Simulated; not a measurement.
# C2HF3Hf: the cost of one run

Method: the settings change from run to run; program: unnamed code, Gaussian basis.

### 1 The relaxed structure

The geometry comes from an earlier relaxation with PBE0-D4 in a triple-zeta def2 set; it is a stationary point, not always the lowest conformer. Hf takes a core potential in def2 sets; no spin-orbit term is included.

SMILES `C#[C][Hf]([F])([F])[F]`, 7 atoms, charge 0, spin multiplicity 1.

Atoms are counted from 1 here; the program's logs count them from 0.

Bond lengths: C1–C2 1.214 Å, C1–H7 1.068 Å, C2–Hf3 2.172 Å, Hf3–F4 1.894 Å, Hf3–F5 1.894 Å, Hf3–F6 1.894 Å. Angles: C2–C1–H7 180.0°, C1–C2–Hf3 180.0°, C2–Hf3–F4 109.1°, C2–Hf3–F5 109.1°, C2–Hf3–F6 109.1°, F4–Hf3–F5 109.9°, F4–Hf3–F6 109.9°, F5–Hf3–F6 109.9°.

### 2 wB97M-V/def2-TZVP

in.yaml

```yaml
crystal:
  periodic: [false, false, false]
  atoms:
    - {symbol: C, position_ang: [1.758694, -0.987964, 0.928344]}
    - {symbol: C, position_ang: [0.797469, -0.448370, 0.420446]}
    - {symbol: Hf, position_ang: [-0.922529, 0.518139, -0.487082]}
    - {symbol: F, position_ang: [-2.101723, -0.809404, -1.147128]}
    - {symbol: F, position_ang: [-0.333266, 1.621162, -1.909974]}
    - {symbol: F, position_ang: [-1.802780, 1.568999, 0.820333]}
    - {symbol: H, position_ang: [2.604135, -1.462582, 1.375072]}
basis:
  gaussian: {orbitals: def2-TZVP}
hamiltonian: {xc: {name: wB97M-V}}
output: {forces: true}
```

Run with:

```
$ dft run in.yaml --threads 4 --pin off --events-out ev --progress --plain --max-ram 10444MiB
```

What time and memory should one allow on 4 threads of Arm Neoverse V1, shared host?

About 9 s, with a peak of 0.64 GiB.
